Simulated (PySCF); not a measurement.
# CCSDT(Q)/STO-3G run of SnH2 (SMILES [H][Sn][H])

Aim: the energy change on altering one bond length of SnH2 at CCSDT(Q)/STO-3G, from 2 runs. 

The calculation is run with PySCF 2.14.0.

10 further runs of the same task are left out: 1 that didn't finish, 9 set aside as unsound or not needed.

### 1 The structure to begin with

SnH2: 3 atoms, total charge 0, spin state singlet. SMILES: `[H][Sn][H]`. The shape comes from GFN2-xTB, which is rough for such elements, and wasn't checked as a minimum.

Bond lengths: Sn1–H2 1.800 Å, Sn1–H3 1.800 Å. Angles: H2–Sn1–H3 87.0°.

### 2 The energy at CCSDT(Q)/STO-3G

input.py

```python
from pyscf import gto, scf, cc

system = gto.Mole()
system.atom = [
    ('Sn', (0.005160, -0.008860, -0.870070)),
    ('H', (1.236480, -0.017770, 0.442810)),
    ('H', (-1.241640, 0.026630, 0.427260)),
]
system.verbose = 3
system.spin = 0
system.max_memory = 1860
system.basis = 'sto-3g'
system.build()

mf = scf.RHF(system)
mf.conv_tol = 1e-10
mf.kernel()
if not mf.converged:
    mf = mf.newton().run(mf.mo_coeff, mf.mo_occ)

mycc = cc.CCSDT(mf, frozen=18)
mycc.kernel()
e_bracket, e_q = mycc.ccsdt_q()
e_final = mycc.e_tot + e_q
print('E(%s) = %.9f' % ('CCSDT(Q)', e_final))
```

Launch:

```console
$ OMP_NUM_THREADS=1 python input.py
```

Output:

```text
converged SCF energy = -5964.37265710648
_make_eris_incore_RCCSDT

WARN: A large `blksize` is being used, which may cause large memory consumption
      for storing contraction intermediates. If memory is sufficient, consider using
      `pyscf.cc.rccsdt_highm.RCCSDT` instead.

RCCSDT converged
E(RCCSDT) = -5964.426186135407   E_corr = -0.05352902892315103
E_corr(same-spin) = -9.22702463828868e-05
E_corr(oppo-spin) = -0.0534367586767681
_make_eris_incore_RCCSDT
E(CCSDT(Q)) = -5964.426244561
```

It took 0.93 s on 1 thread of AMD EPYC 9R45 (Zen 5), shared host; peak memory 0.1 GiB.

### 3 The distorted shape at the same level

input.xyz

```xyz
3

Sn    -0.241131    -0.007078    -1.132675
H      1.236480    -0.017770     0.442810
H     -1.487931     0.028412     0.164655
```

input.py

```python
from pyscf import gto, cc

mol = gto.M(
    atom='input.xyz',
    max_memory=1860,
    basis='sto-3g',
    verbose=3,
)

calc0 = mol.RHF()
calc0.conv_tol = 1e-10
calc0.kernel()
if not calc0.converged:
    calc0 = calc0.newton().run(calc0.mo_coeff, calc0.mo_occ)

mycc = cc.CCSDT(calc0, frozen=18)
mycc.kernel()
e_bracket, e_q = mycc.ccsdt_q()
etot = mycc.e_tot + e_q
print('Final energy', etot)
```

Launch:

```console
$ OMP_NUM_THREADS=1 python input.py
```

Output:

```text
converged SCF energy = -5964.32356288969
_make_eris_incore_RCCSDT

WARN: A large `blksize` is being used, which may cause large memory consumption
      for storing contraction intermediates. If memory is sufficient, consider using
      `pyscf.cc.rccsdt_highm.RCCSDT` instead.

RCCSDT converged
E(RCCSDT) = -5964.390719595422   E_corr = -0.06715670573578646
E_corr(same-spin) = -9.54373773670569e-05
E_corr(oppo-spin) = -0.0670612683584194
_make_eris_incore_RCCSDT
Final energy -5964.390780103112
```

Wall time 0.98 s (1 thread of AMD EPYC 9R45 (Zen 5), shared host); peak memory 0.12 GiB.

### 4 What came out

At CCSDT(Q)/STO-3G, 18 core orbitals frozen:

```
                                                          quantity           value
                                         first shape: total energy  -5964.42624 Eh
                 first shape: dipole moment (Hartree–Fock density)          0.08 D
                  first shape: HOMO energy (Hartree–Fock orbitals)        -5.11 eV
                  first shape: LUMO energy (Hartree–Fock orbitals)         4.51 eV
                first shape: HOMO–LUMO gap (Hartree–Fock orbitals)         9.62 eV
         first shape: correlation energy (18 core orbitals frozen)       -53.6 mEh
                                        first shape: T1 diagnostic           0.007
                                     distorted shape: total energy  -5964.39078 Eh
             distorted shape: dipole moment (Hartree–Fock density)          0.83 D
              distorted shape: HOMO energy (Hartree–Fock orbitals)        -5.14 eV
              distorted shape: LUMO energy (Hartree–Fock orbitals)         4.35 eV
            distorted shape: HOMO–LUMO gap (Hartree–Fock orbitals)         9.49 eV
     distorted shape: correlation energy (18 core orbitals frozen)       -67.2 mEh
                                    distorted shape: T1 diagnostic           0.010
energy change with the Sn1–H2 bond stretched from 1.800 to 2.160 Å        0.965 eV
```

What this shows: With the Sn1–H2 bond stretched from 1.800 to 2.160 Å the energy rises by 0.97 eV (93.1 kJ/mol). The first shape isn't relaxed at this level, so the change isn't measured from a minimum. The minimal basis adds a large error of its own. Relativity is left out (first shape) although the molecule holds a heavy atom. Mulliken charges (distorted shape) of the mean-field density run from -0.25 on H2 to +0.48 on Sn1. Relativity is left out (distorted shape) although the molecule holds a heavy atom.
